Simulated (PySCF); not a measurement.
# C₄H₈BCl: core binding energies at several levels of theory, part 3 of 4

PySCF 2.14.0. Atoms count from 0.

## 7. Core-electron binding energies: HF, X2C

What the job is given:

```
{"job": {"kind": "xps", "xc": "HF"}, "charge": 0, "multiplicity": 1}
B     -1.987843     0.662690     1.024048
C     -1.169543    -0.151035    -0.023083
C      0.295734    -0.382882     0.296187
Cl     1.001162    -1.583807    -0.870724
C      1.102839     0.871188     0.226012
C      1.735025     1.413968     1.266507
H     -1.585133     0.822269     2.154326
H     -3.082499     1.084390     0.730088
H     -1.705558    -1.125523    -0.047333
H     -1.292196     0.241537    -1.047176
H      0.404461    -0.846019     1.287249
H      1.130540     1.358051    -0.756438
H      1.723546     0.939236     2.252673
H      2.286848     2.352380     1.170528
```

Method: delta-SCF UKS HF, pcX-2 on the ionised atom, pcseg-1 elsewhere, spin-free X2C.

What it wrote:

```text
ground state, core basis on atom 0 (B), 159 functions
  cycle   1  E = -641.42783988  |g| = 5.11e-01
  cycle   2  E = -641.50876533  |g| = 2.61e-01
  cycle   3  E = -641.52622046  |g| = 7.05e-02
  cycle   4  E = -641.52817561  |g| = 1.65e-02
  cycle   5  E = -641.52826529  |g| = 4.38e-03
  cycle   6  E = -641.52827541  |g| = 1.31e-03
  cycle   7  E = -641.52827673  |g| = 4.07e-04
  E(ground) = -641.52827673 Eh
hole in B 1s of atom 0
  cycle   1  E = -633.90947740  |g| = 1.14e+00
  cycle   2  E = -633.95856314  |g| = 7.76e-01
  cycle   3  E = -634.23854877  |g| = 3.00e-01
  cycle   4  E = -634.28627406  |g| = 7.16e-02
  cycle   5  E = -634.29283859  |g| = 4.61e-02
  cycle   6  E = -634.29730861  |g| = 2.83e-02
  cycle   7  E = -634.30075477  |g| = 1.45e-02
  cycle   8  E = -634.30179931  |g| = 4.80e-03
  cycle   9  E = -634.30186403  |g| = 2.38e-03
  cycle  10  E = -634.30187843  |g| = 7.63e-04
  cycle  11  E = -634.30187974  |g| = 4.26e-04
  E(ion) = -634.30187974 Eh   <S^2> = 0.7754   hole on atom = 1.000   binding energy = 196.640 eV
ground state, core basis on atom 1 (C), 159 functions
  cycle   1  E = -641.53686377  |g| = 2.56e-02
  cycle   2  E = -641.53693092  |g| = 3.87e-03
  cycle   3  E = -641.53693434  |g| = 1.97e-03
  cycle   4  E = -641.53693539  |g| = 3.58e-04
  E(ground) = -641.53693539 Eh
hole in C 1s of atom 1
  cycle   1  E = -630.30487324  |g| = 1.50e+00
  cycle   2  E = -630.65515637  |g| = 7.78e-01
  cycle   3  E = -630.85795245  |g| = 1.10e-01
  cycle   4  E = -630.86321766  |g| = 2.44e-02
  cycle   5  E = -630.86374123  |g| = 1.51e-02
  cycle   6  E = -630.86409744  |g| = 8.48e-03
  cycle   7  E = -630.86426227  |g| = 3.09e-03
  cycle   8  E = -630.86428326  |g| = 1.27e-03
  cycle   9  E = -630.86428778  |g| = 8.83e-04
  cycle  10  E = -630.86429044  |g| = 7.75e-04
  cycle  11  E = -630.86429341  |g| = 7.34e-04
  cycle  12  E = -630.86429902  |g| = 6.86e-04
  cycle  13  E = -630.86431038  |g| = 5.94e-04
  cycle  14  E = -630.86432570  |g| = 4.38e-04
  E(ion) = -630.86432570 Eh   <S^2> = 0.7878   hole on atom = 1.000   binding energy = 290.417 eV
ground state, core basis on atom 2 (C), 159 functions
  cycle   1  E = -641.54127768  |g| = 3.05e-02
  cycle   2  E = -641.54139838  |g| = 7.44e-03
  cycle   3  E = -641.54140904  |g| = 3.63e-03
  cycle   4  E = -641.54141255  |g| = 5.68e-04
  cycle   5  E = -641.54141267  |g| = 1.83e-04
  E(ground) = -641.54141267 Eh
hole in C 1s of atom 2
  cycle   1  E = -630.22736753  |g| = 1.50e+00
  cycle   2  E = -630.46295809  |g| = 9.69e-01
  cycle   3  E = -630.78727914  |g| = 1.60e-01
  cycle   4  E = -630.79932694  |g| = 3.55e-02
  cycle   5  E = -630.80041007  |g| = 1.99e-02
  cycle   6  E = -630.80111227  |g| = 1.42e-02
  cycle   7  E = -630.80184199  |g| = 8.45e-03
  cycle   8  E = -630.80221887  |g| = 4.83e-03
  cycle   9  E = -630.80234424  |g| = 3.47e-03
  cycle  10  E = -630.80241488  |g| = 2.84e-03
  cycle  11  E = -630.80246471  |g| = 2.64e-03
  cycle  12  E = -630.80251604  |g| = 2.53e-03
  cycle  13  E = -630.80263030  |g| = 2.27e-03
  cycle  14  E = -630.80285868  |g| = 1.31e-03
  cycle  15  E = -630.80285416  |g| = 8.10e-04
  cycle  16  E = -630.80286956  |g| = 2.87e-04
  E(ion) = -630.80286956 Eh   <S^2> = 0.9178   hole on atom = 1.000   binding energy = 292.211 eV
ground state, core basis on atom 3 (Cl), 170 functions
  cycle   1  E = -641.72050401  |g| = 1.17e-01
  cycle   2  E = -641.72072270  |g| = 1.27e-02
  cycle   3  E = -641.72073895  |g| = 4.93e-03
  cycle   4  E = -641.72074412  |g| = 1.37e-03
  cycle   5  E = -641.72074476  |g| = 4.35e-04
  E(ground) = -641.72074476 Eh
hole in Cl 1s of atom 3
  cycle   1  E = -536.53092919  |g| = 5.42e+00
  cycle   2  E = -537.62988618  |g| = 1.16e+00
  cycle   3  E = -537.75550371  |g| = 1.18e-01
  cycle   4  E = -537.75897233  |g| = 2.21e-02
  cycle   5  E = -537.75922577  |g| = 5.93e-03
  cycle   6  E = -537.75927024  |g| = 2.27e-03
  cycle   7  E = -537.75927831  |g| = 8.54e-04
  cycle   8  E = -537.75927974  |g| = 4.90e-04
  E(ion) = -537.75927974 Eh   <S^2> = 0.7530   hole on atom = 1.000   binding energy = 2828.936 eV
hole in Cl 2p of atom 3
  cycle   1  E = -633.71266121  |g| = 1.63e+00
  cycle   2  E = -634.11741880  |g| = 5.72e-01
  cycle   3  E = -634.17167194  |g| = 3.70e-02
  cycle   4  E = -634.17271536  |g| = 1.64e-02
  cycle   5  E = -634.17296274  |g| = 7.36e-03
  cycle   6  E = -634.17306363  |g| = 3.11e-03
  cycle   7  E = -634.17308367  |g| = 1.71e-03
  cycle   8  E = -634.17309160  |g| = 1.22e-03
  cycle   9  E = -634.17309756  |g| = 1.02e-03
  cycle  10  E = -634.17310225  |g| = 9.73e-04
  cycle  11  E = -634.17310989  |g| = 9.23e-04
  cycle  12  E = -634.17313667  |g| = 7.23e-04
  cycle  13  E = -634.17316683  |g| = 3.25e-04
  cycle  14  E = -634.17316880  |g| = 1.25e-04
  E(ion) = -634.17316880 Eh   <S^2> = 0.7783   hole on atom = 1.001   binding energy = 205.380 eV
  2p3/2 = 204.820 eV   2p1/2 = 206.426 eV
ground state, core basis on atom 4 (C), 159 functions
  cycle   1  E = -641.53912595  |g| = 3.11e-02
  cycle   2  E = -641.53927852  |g| = 7.22e-03
  cycle   3  E = -641.53929345  |g| = 3.50e-03
  cycle   4  E = -641.53929727  |g| = 8.61e-04
  cycle   5  E = -641.53929771  |g| = 3.49e-04
  E(ground) = -641.53929771 Eh
hole in C 1s of atom 4
  cycle   1  E = -630.28287899  |g| = 1.50e+00
  cycle   2  E = -630.57638756  |g| = 8.99e-01
  cycle   3  E = -630.84593353  |g| = 1.38e-01
  cycle   4  E = -630.85532962  |g| = 3.99e-02
  cycle   5  E = -630.85671260  |g| = 2.31e-02
  cycle   6  E = -630.85813533  |g| = 1.76e-02
  cycle   7  E = -630.85939637  |g| = 1.45e-02
  cycle   8  E = -630.86076733  |g| = 1.14e-02
  cycle   9  E = -630.86201413  |g| = 4.59e-03
  cycle  10  E = -630.86214932  |g| = 1.45e-03
  cycle  11  E = -630.86215552  |g| = 4.82e-04
  E(ion) = -630.86215552 Eh   <S^2> = 0.9990   hole on atom = 1.000   binding energy = 290.540 eV
ground state, core basis on atom 5 (C), 159 functions
  cycle   1  E = -641.53736254  |g| = 2.50e-02
  cycle   2  E = -641.53741802  |g| = 6.24e-03
  cycle   3  E = -641.53742568  |g| = 3.45e-03
  cycle   4  E = -641.53742850  |g| = 3.60e-04
  E(ground) = -641.53742850 Eh
hole in C 1s of atom 5
  cycle   1  E = -630.28844900  |g| = 1.49e+00
  cycle   2  E = -630.62066253  |g| = 8.47e-01
  cycle   3  E = -630.85602899  |g| = 1.20e-01
  cycle   4  E = -630.86351362  |g| = 3.96e-02
  cycle   5  E = -630.86480103  |g| = 2.19e-02
  cycle   6  E = -630.86604328  |g| = 1.43e-02
  cycle   7  E = -630.86674730  |g| = 1.06e-02
  cycle   8  E = -630.86734921  |g| = 7.61e-03
  cycle   9  E = -630.86778708  |g| = 3.00e-03
  cycle  10  E = -630.86784583  |g| = 1.14e-03
  cycle  11  E = -630.86785039  |g| = 4.85e-04
  E(ion) = -630.86785039 Eh   <S^2> = 0.8930   hole on atom = 1.000   binding energy = 290.334 eV
```

Wall time 42 s (1 thread of Arm Neoverse V1, shared host); peak memory 0.64 GiB.

Binding energies by hole, beside the orbital energy of the ground state; the difference holds orbital relaxation and, for a density functional, its self-interaction error:

```tsv
hole	stands for	environment	ΔSCF (eV; 2p as the shell's mean)	−ε (eV)	⟨S²⟩
B1s on B0	B0	boron bonded to C, 2 H	196.64	207.3	0.775
C1s on C1	C1	sp3 CH2 bonded to B	290.42	305.6	0.788
C1s on C2	C2	allylic sp3 CH bonded to Cl	292.21 (doubtful)	307.9	0.918
Cl1s on Cl3	Cl3	chlorine bonded to C	2828.94	2862.4	0.753
Cl2p on Cl3	Cl3	chlorine bonded to C	205.36	217.9	0.778
C1s on C4	C4	alkene CH	290.54 (doubtful)	306.3	0.999
C1s on C5	C5	terminal =CH2 carbon	290.33 (doubtful)	306.1	0.893
```

Doubtful: the ion did not converge, its hole moved, or its ⟨S²⟩ is well above 0.75.

With the spin-orbit splitting: Cl3 2p3/2 204.82, 2p1/2 206.43 eV. The table gives each 2p level as the mean over the whole 2p shell (two parts 2p3/2, one part 2p1/2), which differs a little from the single hole in the log.

## 8. X-ray photoelectron lines: SCAN, X2C

Same as in step 7 but for these lines:

```diff
@@ -1,2 +1,2 @@
-{"job": {"kind": "xps", "xc": "HF"}, "charge": 0, "multiplicity": 1}
+{"job": {"kind": "xps", "basis": "pcX-1"}, "charge": 0, "multiplicity": 1}
 B     -1.987843     0.662690     1.024048
```

With the program's defaults for keys left out, this is: delta-SCF UKS SCAN, pcX-1 on the ionised atom, pcseg-1 elsewhere, spin-free X2C.

What it wrote:

```text
ground state, core basis on atom 0 (B), 138 functions
  cycle   1  E = -643.40176983  |g| = 4.26e-01
  cycle   2  E = -643.39121573  |g| = 4.69e-01
  cycle   3  E = -643.45396947  |g| = 4.28e-02
  cycle   4  E = -643.45434870  |g| = 2.49e-02
  cycle   5  E = -643.45449950  |g| = 1.21e-02
  cycle   6  E = -643.45453764  |g| = 3.32e-03
  cycle   7  E = -643.45454087  |g| = 1.16e-03
  cycle   8  E = -643.45454196  |g| = 2.95e-04
  E(ground) = -643.46793934 Eh
hole in B 1s of atom 0
  cycle   1  E = -635.83069031  |g| = 1.15e+00
  cycle   2  E = -633.86474782  |g| = 1.95e+00
  cycle   3  E = -636.03799653  |g| = 5.11e-01
  cycle   4  E = -636.06081916  |g| = 4.57e-01
  cycle   5  E = -636.19886288  |g| = 2.02e-01
  cycle   6  E = -636.13878387  |g| = 3.41e-01
  cycle   7  E = -636.16406493  |g| = 2.83e-01
  cycle   8  E = -636.20159943  |g| = 2.08e-01
  cycle   9  E = -636.23237332  |g| = 1.17e-01
  cycle  10  E = -636.17808792  |g| = 2.49e-01
  cycle  11  E = -636.20276751  |g| = 1.97e-01
  cycle  12  E = -636.19279001  |g| = 2.17e-01
  cycle  13  E = -636.19316072  |g| = 2.16e-01
  cycle  14  E = -636.24350697  |g| = 1.76e-02
  cycle  15  E = -636.21448239  |g| = 1.67e-01
  cycle  16  E = -636.20656360  |g| = 1.85e-01
  cycle  17  E = -636.22617811  |g| = 1.30e-01
  cycle  18  E = -636.22594448  |g| = 1.30e-01
  cycle  19  E = -636.22869523  |g| = 1.20e-01
  cycle  20  E = -636.22453272  |g| = 1.35e-01
  cycle  21  E = -636.23278154  |g| = 1.04e-01
  cycle  22  E = -636.24083291  |g| = 5.49e-02
  cycle  23  E = -636.24327667  |g| = 2.30e-02
  cycle  24  E = -636.24307126  |g| = 2.68e-02
  cycle  25  E = -636.24307689  |g| = 2.65e-02
  cycle  26  E = -636.24325691  |g| = 2.28e-02
  cycle  27  E = -636.24315177  |g| = 2.49e-02
  cycle  28  E = -636.24367604  |g| = 8.59e-03
  cycle  29  E = -636.24372959  |g| = 5.52e-03
  cycle  30  E = -636.24366976  |g| = 9.54e-03
  cycle  31  E = -636.24375490  |g| = 1.25e-03
  cycle  32  E = -636.24375736  |g| = 3.06e-04
  E(ion) = -636.25628897 Eh   <S^2> = 1.2553   hole on atom = 1.000   binding energy = 196.239 eV
ground state, core basis on atom 1 (C), 138 functions
  cycle   1  E = -643.45647739  |g| = 3.04e-02
  cycle   2  E = -643.45633904  |g| = 3.58e-02
  cycle   3  E = -643.45664419  |g| = 4.88e-03
  cycle   4  E = -643.45664648  |g| = 4.66e-03
  cycle   5  E = -643.45665058  |g| = 8.28e-04
  cycle   6  E = -643.45665138  |g| = 1.58e-04
  E(ground) = -643.46847414 Eh
hole in C 1s of atom 1
  cycle   1  E = -632.20961792  |g| = 1.51e+00
  cycle   2  E = -631.41737881  |g| = 1.87e+00
  cycle   3  E = -632.68987975  |g| = 4.23e-01
  cycle   4  E = -632.72300654  |g| = 3.14e-01
  cycle   5  E = -632.77331650  |g| = 7.64e-02
  cycle   6  E = -632.77594167  |g| = 3.23e-02
  cycle   7  E = -632.77648289  |g| = 6.92e-03
  cycle   8  E = -632.77651023  |g| = 3.62e-03
  cycle   9  E = -632.77652020  |g| = 1.22e-03
  cycle  10  E = -632.77652287  |g| = 8.30e-04
  cycle  11  E = -632.77652424  |g| = 6.32e-04
  cycle  12  E = -632.77652692  |g| = 5.19e-04
  cycle  13  E = -632.77652807  |g| = 4.26e-04
  E(ion) = -632.78611559 Eh   <S^2> = 0.7675   hole on atom = 1.000   binding energy = 290.682 eV
ground state, core basis on atom 2 (C), 138 functions
  cycle   1  E = -643.45728300  |g| = 4.59e-02
  cycle   2  E = -643.45690736  |g| = 5.85e-02
  cycle   3  E = -643.45773026  |g| = 5.55e-03
  cycle   4  E = -643.45773336  |g| = 4.62e-03
  cycle   5  E = -643.45773869  |g| = 1.27e-03
  cycle   6  E = -643.45773907  |g| = 3.65e-04
  E(ground) = -643.46861066 Eh
hole in C 1s of atom 2
  cycle   1  E = -632.14255582  |g| = 1.51e+00
  cycle   2  E = -630.75889756  |g| = 2.23e+00
  cycle   3  E = -632.58329201  |g| = 5.23e-01
  cycle   4  E = -632.65663670  |g| = 3.32e-01
  cycle   5  E = -632.71133348  |g| = 1.20e-01
  cycle   6  E = -632.71857231  |g| = 2.75e-02
  cycle   7  E = -632.71904647  |g| = 9.13e-03
  cycle   8  E = -632.71910626  |g| = 4.21e-03
  cycle   9  E = -632.71912935  |g| = 1.89e-03
  cycle  10  E = -632.71913736  |g| = 1.38e-03
  cycle  11  E = -632.71914555  |g| = 1.05e-03
  cycle  12  E = -632.71914937  |g| = 7.17e-04
  cycle  13  E = -632.71915202  |g| = 5.07e-04
  cycle  14  E = -632.71915441  |g| = 2.19e-04
  E(ion) = -632.72638751 Eh   <S^2> = 0.7813   hole on atom = 1.000   binding energy = 292.311 eV
ground state, core basis on atom 3 (Cl), 150 functions
  cycle   1  E = -643.63507083  |g| = 3.16e-01
  cycle   2  E = -643.63506424  |g| = 4.71e-02
  cycle   3  E = -643.63464179  |g| = 5.42e-02
  cycle   4  E = -643.63531904  |g| = 1.75e-02
  cycle   5  E = -643.63538805  |g| = 5.29e-03
  cycle   6  E = -643.63539733  |g| = 9.35e-04
  cycle   7  E = -643.63539444  |g| = 1.89e-04
  E(ground) = -643.63333151 Eh
hole in Cl 1s of atom 3
  cycle   1  E = -538.45217776  |g| = 5.47e+00
  cycle   2  E = -538.75090097  |g| = 2.20e+00
  cycle   3  E = -539.08594744  |g| = 1.07e+00
  cycle   4  E = -539.59780312  |g| = 4.18e-01
  cycle   5  E = -539.66222288  |g| = 2.65e-01
  cycle   6  E = -539.69982738  |g| = 6.06e-02
  cycle   7  E = -539.70163917  |g| = 1.75e-02
  cycle   8  E = -539.70178221  |g| = 5.78e-03
  cycle   9  E = -539.70179772  |g| = 2.37e-03
  cycle  10  E = -539.70180200  |g| = 6.22e-04
  cycle  11  E = -539.70180209  |g| = 3.80e-04
  E(ion) = -539.70736543 Eh   <S^2> = 0.7526   hole on atom = 1.000   binding energy = 2827.970 eV
hole in Cl 2p of atom 3
  cycle   1  E = -635.58599712  |g| = 1.70e+00
  cycle   2  E = -635.41782628  |g| = 1.34e+00
  cycle   3  E = -635.88658465  |g| = 5.34e-01
  cycle   4  E = -636.03249550  |g| = 2.01e-01
  cycle   5  E = -636.04635770  |g| = 1.19e-01
  cycle   6  E = -636.05418052  |g| = 2.35e-02
  cycle   7  E = -636.05445200  |g| = 5.09e-03
  cycle   8  E = -636.05446305  |g| = 2.73e-03
  cycle   9  E = -636.05446701  |g| = 5.68e-04
  cycle  10  E = -636.05446844  |g| = 3.75e-04
  E(ion) = -636.06026351 Eh   <S^2> = 0.7520   hole on atom = 1.001   binding energy = 206.074 eV
  2p3/2 = 205.465 eV   2p1/2 = 207.108 eV
ground state, core basis on atom 4 (C), 138 functions
  cycle   1  E = -643.45740738  |g| = 3.74e-02
  cycle   2  E = -643.45664026  |g| = 6.42e-02
  cycle   3  E = -643.45769696  |g| = 1.04e-02
  cycle   4  E = -643.45771750  |g| = 5.78e-03
  cycle   5  E = -643.45772728  |g| = 1.28e-03
  cycle   6  E = -643.45772641  |g| = 1.93e-04
  E(ground) = -643.46951093 Eh
hole in C 1s of atom 4
  cycle   1  E = -632.19450943  |g| = 1.51e+00
  cycle   2  E = -630.28256879  |g| = 2.21e+00
  cycle   3  E = -632.52957632  |g| = 5.89e-01
  cycle   4  E = -632.65836693  |g| = 4.52e-01
  cycle   5  E = -632.75684706  |g| = 1.40e-01
  cycle   6  E = -632.76651630  |g| = 3.89e-02
  cycle   7  E = -632.76730870  |g| = 1.47e-02
  cycle   8  E = -632.76747267  |g| = 6.42e-03
  cycle   9  E = -632.76754294  |g| = 3.96e-03
  cycle  10  E = -632.76758631  |g| = 2.72e-03
  cycle  11  E = -632.76760909  |g| = 1.66e-03
  cycle  12  E = -632.76761876  |g| = 7.30e-04
  cycle  13  E = -632.76762071  |g| = 3.65e-04
  E(ion) = -632.77803056 Eh   <S^2> = 0.8122   hole on atom = 1.000   binding energy = 290.930 eV
ground state, core basis on atom 5 (C), 138 functions
  cycle   1  E = -643.45668075  |g| = 5.82e-02
  cycle   2  E = -643.45343522  |g| = 1.24e-01
  cycle   3  E = -643.45749240  |g| = 7.69e-03
  cycle   4  E = -643.45750226  |g| = 5.17e-03
  cycle   5  E = -643.45750982  |g| = 1.13e-03
  cycle   6  E = -643.45750986  |g| = 2.52e-04
  E(ground) = -643.46905250 Eh
hole in C 1s of atom 5
  cycle   1  E = -632.20418684  |g| = 1.50e+00
  cycle   2  E = -630.34772300  |g| = 2.08e+00
  cycle   3  E = -632.47941406  |g| = 6.83e-01
  cycle   4  E = -632.71575802  |g| = 3.60e-01
  cycle   5  E = -632.76247663  |g| = 1.87e-01
  cycle   6  E = -632.77941378  |g| = 4.05e-02
  cycle   7  E = -632.78023507  |g| = 1.13e-02
  cycle   8  E = -632.78030266  |g| = 5.84e-03
  cycle   9  E = -632.78032959  |g| = 2.73e-03
  cycle  10  E = -632.78033902  |g| = 1.15e-03
  cycle  11  E = -632.78034121  |g| = 6.23e-04
  cycle  12  E = -632.78034165  |g| = 3.09e-04
  E(ion) = -632.79052014 Eh   <S^2> = 0.7862   hole on atom = 1.000   binding energy = 290.578 eV
```

Run time: 55 s. Hardware: 1 thread of Arm Neoverse V1, shared host; peak memory 0.56 GiB.

Binding energies by hole, beside the orbital energy of the ground state; the difference holds orbital relaxation and, for a density functional, its self-interaction error:

```tsv
hole	stands for	environment	ΔSCF (eV; 2p as the shell's mean)	−ε (eV)	⟨S²⟩
B1s on B0	B0	boron bonded to C, 2 H	196.24 (doubtful)	180.5	1.255
C1s on C1	C1	sp3 CH2 bonded to B	290.68	273.7	0.768
C1s on C2	C2	allylic sp3 CH bonded to Cl	292.31	275.5	0.781
Cl1s on Cl3	Cl3	chlorine bonded to C	2827.97	2763.2	0.753
Cl2p on Cl3	Cl3	chlorine bonded to C	206.01	193.0	0.752
C1s on C4	C4	alkene CH	290.93	274.1	0.812
C1s on C5	C5	terminal =CH2 carbon	290.58	273.8	0.786
```

Doubtful: the ion did not converge, its hole moved, or its ⟨S²⟩ is well above 0.75.

With the spin-orbit splitting: Cl3 2p3/2 205.46, 2p1/2 207.11 eV. The table gives each 2p level as the mean over the whole 2p shell (two parts 2p3/2, one part 2p1/2), which differs a little from the single hole in the log.

(Part 3 of 4 ends here.)
